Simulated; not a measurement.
# Cs2Ni: a trial structure relaxed, part 2 of 2

Aim: relax Cs2Ni from this start, AlB2 type (P6/mmm, No. 191), and see where it ends.

DFT PBE, scalar-relativistic, plane waves, PAW.

**4. Full relaxation**

The input, input.yaml:

```yaml
crystal:
  lattice:
    - [6.1920660735, 0.0, 0.0]
    - [-3.0960330367, 5.3624865215, 0.0]
    - [0.0, 0.0, 4.0066754093]
  atoms:
    - { symbol: Cs, position: [0.3333333333, 0.6666666667, 0.5] }
    - { symbol: Cs, position: [0.6666666667, 0.3333333333, 0.5] }
    - { symbol: Ni, position: [0.0, 0.0, 0.0], spin: 0.55 }
basis:
  ecutwfc: 420
kpoints:
  mp_grid: { grid: [12, 12, 12] }
hamiltonian:
  xc: pbe
scf:
  occupations: { method: gaussian, width: 0.1 }
output:
  forces: true
  stress: true
  eigenvalues: true
  populations: true
magnetization:
  spin_polarized: true
relax:
  adjacent_minimum: "off"
  f_tol: 0.01
  max_steps: 80
  cell: { stress_tol: 0.05 }
```

Run with:

```console
> dft run input.yaml --threads 1 --pin off --max-ram 2560MiB --backend cpu --events-out ev --progress --plain --runs-dir out
```

The log of the run, shortened:

```text
Warning: RAYON_NUM_THREADS=1 ignored (pool sized by the plan → 1); use --threads N
[...]
Pseudopotentials: kind: paw
Pseudopotential: Cs, paw, valence charge 9, recommended cutoff 420 eV (normal), Cs.paw
Pseudopotential: Ni, paw, valence charge 18, recommended cutoff 420 eV (normal), Ni.paw
Functional definition: PBE
[...]
Crystal: 3 atoms, lattice volume = 133.041 Å³
Basis set: ecut = 420 eV, 2599 PW (Γ), exchange–correlation on 90×90×54 points (8 copies of the dense FFT grid, shifted against one another)
Bands: 23, of which v1, the nominal top of the filled ones, is band 18 counted from 1 (17 counted from 0)
Symmetry: 24 space group operations
Space group: P6/mmm (ITA 191), of the structure as read, at distance tolerance 5.1e-5 Å
Magnetic group: BNS 191.233 (UNI 1463), of the structure as read, at distance tolerance 5.1e-5 Å
k-points: 133 of 1728
[...]
Starting moments: Σ|m| = 0.55 μB on 1 of 3 sites
[...]
       -0.000000      -0.000000      -0.001277
  P = ⅓ Tr σ = 0.0029 GPa (0.029 kbar)
--- Band table (eV; the first three rows and the last of 266) ---
[... band rows left out ...]
[...]
--- Relaxed structure (3 steps of the walk, 3 accepted, 1 SCFs on fresh bases) ---
  F+E_penalty+E_count = -17178.65423333 eV   max|allowed force component| = 3.566e-18 eV/Å   (the final SCF, on the basis selected at the relaxed cell)
  cell:  # Å, volume = 135.3306 Å³
    - [6.210007661962693, -2.89512972590866e-11, 0.0]
    - [-3.105003830956274, 5.378024392970174, 0.0]
    - [0.0, 0.0, 4.052110169477023]
  atoms:
    - { symbol: Cs, position: [0.3333333333333334, 0.6666666666666667, 0.5000000000000001] }
    - { symbol: Cs, position: [0.6666666666666667, 0.33333333333333337, 0.5000000000000001] }
    - { symbol: Ni, position: [4.101990830158752e-35, 3.8408955829547484e-35, 0.0] }
--- Löwdin populations: 3 sites ---
  site symbol       q [e]    m [muB]
     0     Cs      8.4209    -0.0274
     1     Cs      8.4209    -0.0274
     2     Ni     18.5015     0.4807
  spilling = 0.018243 (of n_electrons = 36.000000)
```

Run time: 2.8 min. Hardware: 1 thread of Intel Xeon 6975P-C (Granite Rapids), shared host; peak memory 0.91 GiB.

Relaxation path:

| step | E - E(step 1) (eV/cell) | largest force component (eV/Å) | pressure (GPa) | volume (Å³) |
| --- | --- | --- | --- | --- |
| 1 | 0.0000 | 0.0000 | 0.08 | 133.04 |
| 2 | -0.0002 | 0.0000 | 0.07 | 133.38 |
| 3 | -0.0007 | 0.0000 | 0.00 | 135.33 |
| 4 | -0.0008 | 0.0000 | 0.00 | 135.33 |

Step 1 is the start. Step 4 repeats the geometry before it on a plane-wave basis chosen anew for that cell, so its energy need not be comparable with the rows above.

|  | before | after | change |
| --- | --- | --- | --- |
| a (Å) | 6.192 | 6.210 | +0.3 % |
| b (Å) | 6.192 | 6.210 | +0.3 % |
| c (Å) | 4.007 | 4.052 | +1.1 % |
| volume (Å³/atom) | 44.35 | 45.11 | +1.7 % |
| shortest distance (Å) | 3.575 | 3.585 | +0.3 % |
| space group (0.01 Å) | P6/mmm | P6/mmm | same |

The run keeps the 24 symmetry operations of the start, so it could not have lowered the symmetry.

By site:

```
atom  moment in the atom's sphere (μB)  Löwdin electrons
 Cs1                             -0.02              8.42
 Cs2                             -0.02              8.42
 Ni3                              0.47             18.50
```

The Löwdin counts miss 0.66 of the 36 electrons, which the atomic orbitals do not span, so they are no charges.

**5. Results**

What follows sums up all 2 parts. Changes of volume or cell count from the first structure of part 1.

Formation energies count from the elements, computed with the same settings in runs not shown here.

```
                          quantity                                                                       value
                              cell  a = 6.210 Å, b = 6.210 Å, c = 4.052 Å, α = 90.00°, β = 90.00°, γ = 120.00°
                       space group                                                            P6/mmm (No. 191)
                            volume                                                               45.11 Å³/atom
                   gap on the mesh                                                                none (metal)
formation energy from the elements                                                              +0.867 eV/atom
                    largest moment                                                                     0.47 μB
```

**Reading.** The space group stayed P6/mmm, and from the first guess the volume went from 31.46 to 45.11 Å³/atom. The formation energy of +0.87 eV/atom is positive, so the elements lie lower than this structure; another structure of the compound can lie lower.
